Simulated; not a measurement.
# BaReH6: a trial structure relaxed, part 2 of 3

The task: take a trial cell of BaReH6 to zero force and stress.

DFT PBE, scalar-relativistic, plane waves, PAW. The steps go on from the part before.

## (4) Spin check on a coarse mesh

Contents of input.yaml:

```yaml
crystal:
  lattice:
    - [4.1292538888, 0.0, 0.0]
    - [-2.0646269444, 3.5760387664, 0.0]
    - [0.0, 0.0, 6.0323079277]
  atoms:
    - { symbol: Ba, position: [0.0, 0.0, 0.5] }
    - { symbol: Re, position: [0.0, 0.0, 0.0], spin: 1.0 }
    - { symbol: H, position: [0.5, 0.0, 0.0] }
    - { symbol: H, position: [0.0, 0.5, 0.0] }
    - { symbol: H, position: [0.5, 0.5, 0.0] }
    - { symbol: H, position: [0.5, 0.0, 0.5] }
    - { symbol: H, position: [0.0, 0.5, 0.5] }
    - { symbol: H, position: [0.5, 0.5, 0.5] }
basis:
  ecutwfc: 420
kpoints:
  mp_grid: { grid: [6, 6, 4] }
hamiltonian:
  xc: pbe
scf:
  occupations: { method: gaussian, width: 0.1 }
  lower_state_search: "off"
output:
  forces: true
  stress: true
  eigenvalues: true
  populations: true
magnetization:
  spin_polarized: true
```

Started as:

```bash
dft run input.yaml --threads 1 --pin off --max-ram 2560MiB --backend cpu --events-out ev --progress --plain --runs-dir out
```

Output, cut to the lines that bear on the results:

```text
[...]
SCF converged after 18 iterations
Magnetization: 1.6998 μB (16.3499 up, 14.6501 down)
Absolute magnetization: 2.0825 μB (∫|ρ↑−ρ↓|, with the PAW one-centre terms)
Spin contamination: 0.0990 ħ² per cell (⟨S²⟩ above its minimum at these occupations)
[...]
Free energy (F): -16903.164127 eV
[...]
E sigma→0 (E₀):  -16903.157274 eV
Entropy (-TS):   -0.013706 eV (-1.713 meV/atom)
Fermi energy:    6.853035 eV
[...]
--- Band table (eV; the first three rows and the last of 42) ---
[... band rows left out ...]
[...]
--- Löwdin populations: 8 sites ---
  site symbol       q [e]    m [muB]
     0     Ba      8.0430    -0.0025
     1     Re     14.8301     1.9782
     2      H      1.1635    -0.0886
     3      H      1.1635    -0.0886
     4      H      1.1635    -0.0886
     5      H      1.3710     0.0051
     6      H      1.3710     0.0051
     7      H      1.3710     0.0051
  spilling = 0.016876 (of n_electrons = 31.000000)
```

Wall time 19 s (1 thread of Arm Neoverse N1, shared host); peak memory 0.4 GiB.

Per atom:

```tsv
atom	moment in the atom's sphere (μB)	Löwdin electrons
Ba1	0.00	8.04
Re2	0.99	14.83
H3	-0.04	1.16
H4	-0.04	1.16
H5	-0.04	1.16
H6	0.01	1.37
H7	0.01	1.37
H8	0.01	1.37
```

The Löwdin counts miss 0.52 of the 31 electrons, which the atomic orbitals do not span, so they are no charges.

The same cell is solved with trial moments on Re. The largest site moment that stays is 0.99 μB and the cell's total 1.70 μB. The workflow keeps spin only above 0.25 μB on a site, so spin is kept from here on.

## (5) Full relaxation

The end of the coarse run is made exact in the group found at a tolerance of 0.06 Å and reduced to its primitive cell.

input.yaml, as its differences from that of step 4:

```diff
@@ -7,3 +7,3 @@
     - { symbol: Ba, position: [0.0, 0.0, 0.5] }
-    - { symbol: Re, position: [0.0, 0.0, 0.0], spin: 1.0 }
+    - { symbol: Re, position: [0.0, 0.0, 0.0], spin: 1.08 }
     - { symbol: H, position: [0.5, 0.0, 0.0] }
@@ -17,3 +17,3 @@
 kpoints:
-  mp_grid: { grid: [6, 6, 4] }
+  mp_grid: { grid: [12, 12, 6] }
 hamiltonian:
@@ -22,3 +22,2 @@
   occupations: { method: gaussian, width: 0.1 }
-  lower_state_search: "off"
 output:
@@ -28,3 +27,12 @@
   populations: true
+  write_density: true
+  write_potential: true
+  elf: true
+  volumetric_format: npy
 magnetization:
   spin_polarized: true
+relax:
+  adjacent_minimum: "off"
+  f_tol: 0.01
+  max_steps: 80
+  cell: { stress_tol: 0.05 }
```

Started as:

```bash
dft run input.yaml --threads 1 --pin off --max-ram 2560MiB --backend cpu --events-out ev --progress --plain --runs-dir out
```

Output:

```text
Warning: RAYON_NUM_THREADS=1 ignored (pool sized by the plan → 1); use --threads N
[... 10 set-up lines as earlier in the session ...]
Crystal: 8 atoms, lattice volume = 89.075 Å³
Basis set: ecut = 420 eV, 1713 PW (Γ), exchange–correlation on 60×60×90 points (8 copies of the dense FFT grid, shifted against one another)
Bands: 25, of which v1, the nominal top of the filled ones, is band 16 counted from 1 (15 counted from 0)
[... 2 set-up lines as earlier in the session ...]
Magnetic group: BNS 191.233 (UNI 1463), of the structure as read, at distance tolerance 4.5e-5 Å
k-points: 76 of 864
[... 7 set-up lines as earlier in the session ...]
Initial density: superposition of atomic densities (chi_scale 0.1, normalization cell, long waves kept (reshape's long-wave potential 0.19 eV rms))
Starting moments: Σ|m| = 1.08 μB on 1 of 8 sites
[... 2 set-up lines as earlier in the session ...]
SCF iter   1: F=—  HF=-16911.376804 eV  |F-HF|=—  |Δ(HF+E_count)|=         —  Δρ=6.90e-2 (↑6.90e-2 ↓6.61e-2)  dr2=5.40e1  dr2_m=3.51e-2  M=1.303 μB ∫|m|=1.306 μB  β_m=0.30  ethr=3.10e-3  ⟨swp⟩=9.7  Hψ=24898  notcnv=0
Mixer restart at iter 1: flushing history
preconditioner: auto → Kerker (q_TF=auto, 2.288 Å⁻¹)  [metal: Δε(μ)=0.005 eV  Ē_g=10.043 eV  σ=0.100 eV  W_gap=0.03  n_scr=22 (ndim 8)  ℏωp=18.0 eV  f_vac=0.000  D(μ)=4.56/eV (n_scr^D=40)]
spin=Collinear: Kerker preconditioning applied to the charge; magnetization (m = ρ↑ − ρ↓) channel mixes plain (no charge-response kernel on spin).
SCF iter   2: F=—  HF=-16907.607286 eV  |F-HF|=—  |Δ(HF+E_count)|=    3.77e0  Δρ=4.92e-2 (↑4.83e-2 ↓4.92e-2)  dr2=3.42e1  dr2_m=3.38e-2  M=1.357 μB ∫|m|=1.373 μB  β_m=0.65  ethr=3.10e-3  ⟨swp⟩=3.0  Hψ=8907  notcnv=0  defer=514
SCF iter   3: F=—  HF=-16902.820708 eV  |F-HF|=—  |Δ(HF+E_count)|=    4.79e0  Δρ=5.01e-2 (↑4.85e-2 ↓5.01e-2)  dr2=1.89e1  dr2_m=3.37e-2  M=1.234 μB ∫|m|=1.345 μB  β_m=0.67  ethr=3.10e-3  ⟨swp⟩=4.2  Hψ=10712  notcnv=0  defer=442
SCF iter   4: F=—  HF=-16902.784999 eV  |F-HF|=—  |Δ(HF+E_count)|=   3.57e-2  Δρ=2.01e-2 (↑2.01e-2 ↓1.77e-2)  dr2=1.91e0  dr2_m=9.91e-3  M=1.375 μB ∫|m|=1.478 μB  β_m=0.83  ethr=3.10e-3  ⟨swp⟩=3.4  Hψ=7941  notcnv=0  defer=504
SCF iter   5: F=—  HF=-16903.105102 eV  |F-HF|=—  |Δ(HF+E_count)|=   3.20e-1  Δρ=4.64e-3 (↑4.64e-3 ↓3.65e-3)  dr2=4.71e-2  dr2_m=6.89e-3  M=1.509 μB ∫|m|=1.669 μB  β_m=0.81  ethr=3.10e-3  ⟨swp⟩=2.8  Hψ=6879  notcnv=0  defer=496
SCF iter   6: F=—  HF=-16903.175535 eV  |F-HF|=—  |Δ(HF+E_count)|=         —  Δρ=9.87e-3 (↑7.42e-3 ↓9.87e-3)  dr2=1.34e-1  dr2_m=4.40e-2  M=1.871 μB ∫|m|=2.108 μB  β_m=0.81  ethr=1.52e-4  ⟨swp⟩=2.5  Hψ=6846  notcnv=0  defer=447
Mixer restart at iter 6: flushing history
SCF iter   7: F=—  HF=-16903.166883 eV  |F-HF|=—  |Δ(HF+E_count)|=   8.65e-3  Δρ=4.68e-3 (↑4.68e-3 ↓3.89e-3)  dr2=1.01e-2  dr2_m=1.17e-2  M=1.972 μB ∫|m|=2.256 μB  β_m=0.91  ethr=1.52e-4  ⟨swp⟩=2.2  Hψ=5873  notcnv=0  defer=453
SCF iter   8: F=—  HF=-16903.172040 eV  |F-HF|=—  |Δ(HF+E_count)|=   5.16e-3  Δρ=2.32e-3 (↑2.32e-3 ↓2.20e-3)  dr2=3.63e-3  dr2_m=3.22e-3  M=2.055 μB ∫|m|=2.376 μB  β_m=0.95  ethr=3.25e-5  ⟨swp⟩=2.1  Hψ=6695  notcnv=0  defer=443
SCF iter   9: F=—  HF=-16903.173967 eV  |F-HF|=—  |Δ(HF+E_count)|=   1.93e-3  Δρ=9.13e-4 (↑4.38e-4 ↓9.13e-4)  dr2=1.31e-3  dr2_m=2.59e-4  M=2.148 μB ∫|m|=2.499 μB  β_m=0.98  ethr=1.17e-5  ⟨swp⟩=2.1  Hψ=6089  notcnv=0  defer=444
SCF iter  10: F=—  HF=-16903.174469 eV  |F-HF|=—  |Δ(HF+E_count)|=   5.02e-4  Δρ=3.41e-4 (↑1.97e-4 ↓3.41e-4)  dr2=1.78e-4  dr2_m=4.12e-5  M=2.180 μB ∫|m|=2.536 μB  β_m=0.99  ethr=4.23e-6  ⟨swp⟩=2.3  Hψ=5452  notcnv=0  defer=444
SCF iter  11: F=—  HF=-16903.174530 eV  |F-HF|=—  |Δ(HF+E_count)|=   6.15e-5  Δρ=5.83e-5 (↑4.86e-5 ↓5.83e-5)  dr2=5.59e-6  dr2_m=1.47e-6  M=2.196 μB ∫|m|=2.553 μB  β_m=0.99  ethr=5.73e-7  ⟨swp⟩=2.3  Hψ=5844  notcnv=0  defer=444
SCF iter  12: F=—  HF=-16903.174537 eV  |F-HF|=—  |Δ(HF+E_count)|=   6.89e-6  Δρ=1.81e-5 (↑1.31e-5 ↓1.81e-5)  dr2=6.94e-7  dr2_m=1.49e-7  M=2.200 μB ∫|m|=2.557 μB  β_m=1.00  ethr=1.80e-8  ⟨swp⟩=2.0  Hψ=6018  notcnv=0  defer=444
SCF iter  13: F=—  HF=-16903.174538 eV  |F-HF|=—  |Δ(HF+E_count)|=   2.32e-7  Δρ=6.50e-6 (↑5.14e-6 ↓6.50e-6)  dr2=7.69e-8  dr2_m=1.60e-8  M=2.199 μB ∫|m|=2.556 μB  β_m=1.00  ethr=2.24e-9  ⟨swp⟩=2.1  Hψ=5507  notcnv=0  defer=444
SCF iter  14: F=—  HF=-16903.174538 eV  |F-HF|=—  |Δ(HF+E_count)|=   4.38e-8  Δρ=2.67e-6 (↑1.54e-6 ↓2.67e-6)  dr2=6.77e-9  dr2_m=2.69e-9  M=2.199 μB ∫|m|=2.556 μB  β_m=1.00  ethr=2.48e-10  ⟨swp⟩=2.0  Hψ=5535  notcnv=0  defer=444
SCF iter  15: F=-16903.174538 eV  HF=-16903.174538 eV  |F-HF|=1.21e-9  |Δ(HF+E_count)|=   6.57e-9  Δρ=5.10e-7 (↑4.38e-7 ↓5.10e-7)  dr2=1.76e-9  dr2_m=3.49e-11  M=2.199 μB ∫|m|=2.556 μB  ethr=2.18e-11  ⟨swp⟩=14.9  Hψ=30765  notcnv=0
SCF 1 converged in 15 iterations: F = -16903.174538 eV  dr2 = 1.76e-9
relax step   1: F+E_penalty+E_count = -16903.17453762 eV  Δ(F+E_penalty+E_count) = +0.000e0 eV  max|allowed force component| = 8.998e-31 eV/Å  Δτ_max = 0.0000 Å  P = +2.196 GPa  Ω = 89.075 Å³  (15 SCF iters, dr2 threshold 1.00e-7 eV, accepted)
[... from here on, the SCF cycles and remarks between the steps are left out ...]
relax step   2: F+E_penalty+E_count = -16903.27759320 eV  Δ(F+E_penalty+E_count) = -1.031e-1 eV  max|allowed force component| = 2.794e-31 eV/Å  Δτ_max = 0.0000 Å  P = +1.848 GPa  Ω = 94.797 Å³  energy of the carried Pulay correction = -4.905e-3 eV  (10 SCF iters, dr2 threshold 8.00e-7 eV, accepted)
relax step   3: F+E_penalty+E_count = -16903.29823325 eV  Δ(F+E_penalty+E_count) = -2.064e-2 eV  max|allowed force component| = 4.629e-31 eV/Å  Δτ_max = 0.0000 Å  P = -1.210 GPa  Ω = 106.901 Å³  energy of the carried Pulay correction = -1.463e-2 eV  (9 SCF iters, dr2 threshold 8.00e-7 eV, accepted)
relax step   4: F+E_penalty+E_count = -16903.33175985 eV  Δ(F+E_penalty+E_count) = -3.353e-2 eV  max|allowed force component| = 2.835e-31 eV/Å  Δτ_max = 0.0000 Å  P = +0.135 GPa  Ω = 104.033 Å³  energy of the carried Pulay correction = -1.231e-2 eV  (9 SCF iters, dr2 threshold 8.00e-7 eV, accepted)
relax step   5: F+E_penalty+E_count = -16903.33264702 eV  Δ(F+E_penalty+E_count) = -8.872e-4 eV  max|allowed force component| = 4.232e-31 eV/Å  Δτ_max = 0.0000 Å  P = +0.016 GPa  Ω = 105.757 Å³  energy of the carried Pulay correction = -1.358e-2 eV  (9 SCF iters, dr2 threshold 5.29e-7 eV, accepted)
relax step   6: F+E_penalty+E_count = -16903.35673324 eV  Δ(F+E_penalty+E_count) = -2.409e-2 eV  max|allowed force component| = 4.232e-31 eV/Å  Δτ_max = 0.0000 Å  P = +0.194 GPa  Ω = 105.757 Å³  stress off target by 3.72e-1 GPa  SCF on the basis re-selected at this cell (its energy is not comparable with the rows above)  (15 SCF iters)
relax step   7: F+E_penalty+E_count = -16903.35762328 eV  Δ(F+E_penalty+E_count) = -8.900e-4 eV  max|allowed force component| = 6.891e-31 eV/Å  Δτ_max = 0.0000 Å  P = +0.064 GPa  Ω = 107.564 Å³  energy of the carried Pulay correction = -1.398e-3 eV  (8 SCF iters, dr2 threshold 3.46e-7 eV, accepted)
relax step   8: F+E_penalty+E_count = -16903.35724350 eV  Δ(F+E_penalty+E_count) = +3.798e-4 eV  max|allowed force component| = 1.859e-31 eV/Å  Δτ_max = 0.0000 Å  P = +0.012 GPa  Ω = 108.445 Å³  energy of the carried Pulay correction = -2.101e-3 eV  (9 SCF iters, dr2 threshold 3.77e-8 eV, accepted)
relax step   9: F+E_penalty+E_count = -16903.35940269 eV  Δ(F+E_penalty+E_count) = -2.159e-3 eV  max|allowed force component| = 2.558e-31 eV/Å  Δτ_max = 0.0000 Å  P = +0.013 GPa  Ω = 108.445 Å³  stress off target by 2.99e-2 GPa  SCF on the basis re-selected at this cell (its energy is not comparable with the rows above)  (8 SCF iters)
basis re-selected at this cell: Δ(F+E_penalty+E_count) = -2.159e-3 eV, ΔP = +0.002 GPa vs the last step (what re-selecting the basis moved, of the pressure what is left beyond the Pulay correction that the steps carried, after the strain that the cell walked since its last selection, with what the two solves' SCF thresholds leave and, on support functions, any second-order correction that the steps lacked; it is no measure of the basis error at this ecutwfc). This SCF's stress stands 2.99e-2 GPa from its target on what of the cell is left free (relax.cell.stress_tol is 5.00e-2 GPa) and its largest allowed force component is 2.56e-31 eV/Å (relax.f_tol is 1.00e-2 eV/Å): within both
SCF converged after 8 iterations
Magnetization: 2.7709 μB (16.8854 up, 14.1146 down)
Absolute magnetization: 3.2024 μB (∫|ρ↑−ρ↓|, with the PAW one-centre terms)
Spin contamination: 0.0973 ħ² per cell (⟨S²⟩ above its minimum at these occupations)
Per-site moments (μB) at R_I (Å): [(0.013429630439841094, 0.8790363741134126), (1.5706686326936088, 0.8790363741134126), (-0.04885949936098348, 0.8790363741134126), (-0.04885949936098298, 0.8790363741134126), (-0.04885949936098287, 0.8790363741134126), (0.0078550012014726, 0.8790363741134126), (0.007855001201472575, 0.8790363741134126), (0.007855001201472674, 0.8790363741134126)]
Free energy (F): -16903.359403 eV
Harris-Foulkes:  -16903.359403 eV  (|F-HF|=4.00e-11)
Internal energy: -16903.344165 eV  (E = F + TS)
E sigma→0 (E₀):  -16903.351784 eV
Entropy (-TS):   -0.015238 eV (-1.905 meV/atom)
Fermi energy:    5.155984 eV
--- Per-component energies (eV) ---
  E_band       = -410.468499
  E_kinetic    = 780.560724
  E_local      = -2226.158005  (includes V_loc(G=0)·N_el)
  E_nonlocal   = 121.037751
  E_hartree    = 799.141502
  E_xc         = -618.686973
  E_vxc        = -500.180757  (∫ρ·V_xc dr)
  E_paw        = -13889.294920  (= ΣΔE_a)
  E_vpaw       = -184.004436  (= ΣTr[D̂ρ^β])
  E_aug_tail   = -0.006531  (compensation charges beyond the density's cutoff)
  E_ewald      = -1869.937713
  E_smearing   = -0.015238  (= −TS)
  E_closure    = 0.000000  (closes the sum)
  Σ components = -16903.359403   (vs F -16903.359403, Δ=0.00e0)
--- Forces (eV/Å), atoms counted from 1 ---
  atom   1  Ba     0.00000000     0.00000000     0.00000000
  atom   2  Re    -0.00000000    -0.00000000     0.00000000
  atom   3  H      0.00000000    -0.00000000     0.00000000
  atom   4  H      0.00000000     0.00000000     0.00000000
  atom   5  H     -0.00000000     0.00000000     0.00000000
  atom   6  H     -0.00000000     0.00000000     0.00000000
  atom   7  H      0.00000000     0.00000000     0.00000000
  atom   8  H     -0.00000000     0.00000000     0.00000000
  max |Σ_I F_I| component: 5.08e-31 eV/Å
--- Stress (GPa, compression-positive) ---
        0.005141       0.000000      -0.000000
        0.000000       0.005141       0.000000
       -0.000000       0.000000       0.029863
  P = ⅓ Tr σ = 0.0134 GPa (0.134 kbar)
--- Band table (eV; the first three rows and the last of 152) ---
  k-point 0 ↑: bands = ["-75.4288", "-37.4919", "-37.4919", "-37.3377", "-20.8307", "-6.3243", "-5.9223", "-5.9223", "-2.2856", "0.3572", "1.6502", "1.6502", "3.1439", "3.6683", "3.6683", "3.7991", "3.7991", "6.8408", "10.6640", "10.6640", "11.1982", "11.2003", "11.5670", "11.5670", "11.8558"]
  k-point 1 ↑: bands = ["-75.4288", "-37.4919", "-37.4919", "-37.3377", "-20.8304", "-6.3423", "-5.9226", "-5.9226", "-2.2590", "0.3418", "1.6523", "1.6523", "3.2867", "3.6636", "3.6636", "3.8112", "3.8112", "6.6609", "10.6585", "10.6585", "10.8626", "11.0191", "11.0191", "11.2253", "12.5112"]
  k-point 2 ↑: bands = ["-75.4288", "-37.4919", "-37.4919", "-37.3377", "-20.8298", "-6.3778", "-5.9233", "-5.9233", "-2.2063", "0.3100", "1.6564", "1.6564", "3.6463", "3.6541", "3.6541", "3.8358", "3.8358", "6.1872", "10.5665", "10.5665", "10.6166", "10.6477", "10.6477", "11.2843", "13.0315"]
  k-point 75 ↓: bands = ["-74.2943", "-36.0696", "-36.0696", "-35.6830", "-20.7022", "-6.9627", "-6.9627", "-6.2360", "1.0023", "1.0023", "2.6768", "4.1720", "4.1720", "4.9034", "5.5651", "5.5651", "5.5903", "6.2718", "6.2718", "8.2541", "8.8418", "8.8418", "10.6501", "12.8161", "12.8161"]
--- Relaxed structure (7 steps of the walk, 7 accepted, 2 SCFs on fresh bases) ---
  F+E_penalty+E_count = -16903.35940269 eV   max|allowed force component| = 2.558e-31 eV/Å   (the final SCF, on the basis selected at the relaxed cell)
  cell:  # Å, volume = 108.4451 Å³
    - [4.26199454115594, -1.9439407298896257e-33, -1.3367006468667202e-17]
    - [-2.13099727057797, 3.690995543431646, 6.6835032343336e-18]
    - [-1.9527474275437728e-17, -1.3874061451642101e-33, 6.8937180470814265]
  atoms:
    - { symbol: Ba, position: [3.851859888774472e-34, -1.0611767594027721e-34, 0.5] }
    - { symbol: Re, position: [2.5028766964160084e-34, -5.085864495336929e-35, 6.495547889305004e-40] }
    - { symbol: H, position: [0.5, 3.441417443759524e-35, 0.0] }
    - { symbol: H, position: [2.2210269858141197e-36, 0.5, -9.62964972193618e-35] }
    - { symbol: H, position: [0.5, 0.5, 0.0] }
    - { symbol: H, position: [0.5, 6.134243319263674e-35, 0.5] }
    - { symbol: H, position: [2.29088447754575e-18, 0.5, 0.5] }
    - { symbol: H, position: [0.5, 0.5, 0.5] }
--- Löwdin populations: 8 sites ---
  site symbol       q [e]    m [muB]
     0     Ba      8.1538     0.0064
     1     Re     14.6580     3.0507
     2      H      1.1859    -0.1025
     3      H      1.1859    -0.1025
     4      H      1.1859    -0.1025
     5      H      1.4085     0.0083
     6      H      1.4085     0.0083
     7      H      1.4085     0.0083
  spilling = 0.013065 (of n_electrons = 31.000000)
```

Wall time 7.6 min (1 thread of Arm Neoverse N1, shared host); peak memory 0.64 GiB.

Relaxation path:

```
step  E - E(step 1) (eV/cell)  largest force component (eV/Å)  pressure (GPa)  volume (Å³)
   1                   0.0000                          0.0000            2.20        89.08
   2                  -0.1031                          0.0000            1.85        94.80
   3                  -0.1237                          0.0000           -1.21       106.90
   4                  -0.1572                          0.0000            0.14       104.03
   5                  -0.1581                          0.0000            0.02       105.76
   6                  -0.1822                          0.0000            0.19       105.76
   7                  -0.1831                          0.0000            0.06       107.56
   8                  -0.1827                          0.0000            0.01       108.45
   9                  -0.1849                          0.0000            0.01       108.45
```

Step 1 is the start. Steps 6, 9 each repeat the geometry before them on a plane-wave basis chosen anew, so the energy can jump there without any move.

|  | before | after | change |
| --- | --- | --- | --- |
| a (Å) | 4.129 | 4.262 | +3.2 % |
| b (Å) | 4.129 | 4.262 | +3.2 % |
| c (Å) | 6.032 | 6.894 | +14.3 % |
| volume (Å³/atom) | 11.13 | 13.56 | +21.7 % |
| shortest distance (Å) | 2.065 | 2.131 | +3.2 % |
| space group (0.01 Å) | P6/mmm | P6/mmm | same |

The run keeps the 24 symmetry operations of the start, so it could not have lowered the symmetry.

Site by site:

```tsv
atom	moment in the atom's sphere (μB)	Löwdin electrons
Ba1	0.01	8.15
Re2	1.57	14.66
H3	-0.05	1.19
H4	-0.05	1.19
H5	-0.05	1.19
H6	0.01	1.41
H7	0.01	1.41
H8	0.01	1.41
```

The Löwdin counts miss 0.40 of the 31 electrons, which the atomic orbitals do not span, so they are no charges.

Density in a lattice plane of the grid's cell (edges 4.26 and 6.89 Å, at 0.000 of the third edge), which holds Ba and Re and H.

Ten even steps from '0' (0.02 e/Å³) to '9' (6.64 e/Å³):
```
98410001000148
43100000000013
10000000000000
00000000000000
00000000000000
00000000000000
10000000000000
21100000000011
11210001000121
01210012100121
11210001000121
21100000000011
10000000000000
00000000000000
00000000000000
00000000000000
10000000000000
43100000000013
98410001000148
99510012100159
```
Columns run along the first of these edges and rows up along the second, over one cell in 14 and 20 even steps from the bottom left corner. Atoms in the plane (fractional): Ba at (0.00, 0.50), Re at (0.00, 0.00), H at (0.50, 0.00), H at (0.50, 0.50).

ELF in the same plane.

Values, 12 rows by 8 columns:
```
0.72 0.58 0.27 0.71 0.97 0.71 0.27 0.58
0.48 0.41 0.26 0.22 0.31 0.22 0.26 0.41
0.21 0.17 0.08 0.03 0.02 0.03 0.08 0.17
0.73 0.57 0.12 0.08 0.36 0.08 0.12 0.57
0.57 0.84 0.50 0.48 0.98 0.48 0.50 0.84
0.03 0.57 0.65 0.72 1.00 0.72 0.65 0.57
0.57 0.84 0.50 0.48 0.98 0.48 0.50 0.84
0.73 0.57 0.12 0.08 0.36 0.08 0.12 0.57
0.21 0.17 0.08 0.03 0.02 0.03 0.08 0.17
0.48 0.41 0.26 0.22 0.31 0.22 0.26 0.41
0.72 0.58 0.27 0.71 0.97 0.71 0.27 0.58
0.25 0.72 0.30 0.90 1.00 0.90 0.30 0.72
```
Columns run along the first of these edges and rows up along the second, over one cell in 8 and 12 even steps from the bottom left corner. Atoms in the plane (fractional): Ba at (0.00, 0.50), Re at (0.00, 0.00), H at (0.50, 0.00), H at (0.50, 0.50).

Both are smooth fields of the valence electrons: close to the nuclei they are not physical.

Spin density (up less down) in a lattice plane of the grid's cell (edges 4.26 and 6.89 Å, at 0.000 of the third edge), which holds Ba and Re and H.

Values in e/Å³, 12 rows by 8 columns:
```
 0.39  0.53  0.12  0.00 -0.03  0.00  0.12  0.53
 0.11  0.11  0.04  0.01  0.00  0.01  0.04  0.11
 0.01  0.01  0.01  0.00  0.00  0.00  0.01  0.01
 0.00  0.00  0.00  0.00  0.00  0.00  0.00  0.00
 0.01  0.01  0.00  0.00  0.00  0.00  0.00  0.01
 0.00  0.00  0.00  0.00  0.02  0.00  0.00  0.00
 0.01  0.01  0.00  0.00  0.00  0.00  0.00  0.01
 0.00  0.00  0.00  0.00  0.00  0.00  0.00  0.00
 0.01  0.01  0.01  0.00  0.00  0.00  0.01  0.01
 0.11  0.11  0.04  0.01  0.00  0.01  0.04  0.11
 0.39  0.53  0.12  0.00 -0.03  0.00  0.12  0.53
 0.47  0.38  0.12 -0.02 -0.20 -0.02  0.12  0.38
```
Columns run along the first of these edges and rows up along the second, over one cell in 8 and 12 even steps from the bottom left corner. Atoms in the plane (fractional): Ba at (0.00, 0.50), Re at (0.00, 0.00), H at (0.50, 0.00), H at (0.50, 0.50).

Maxima of ELF outside the ion cores: 1.00 at H.

(Continued in part 3 of 3.)
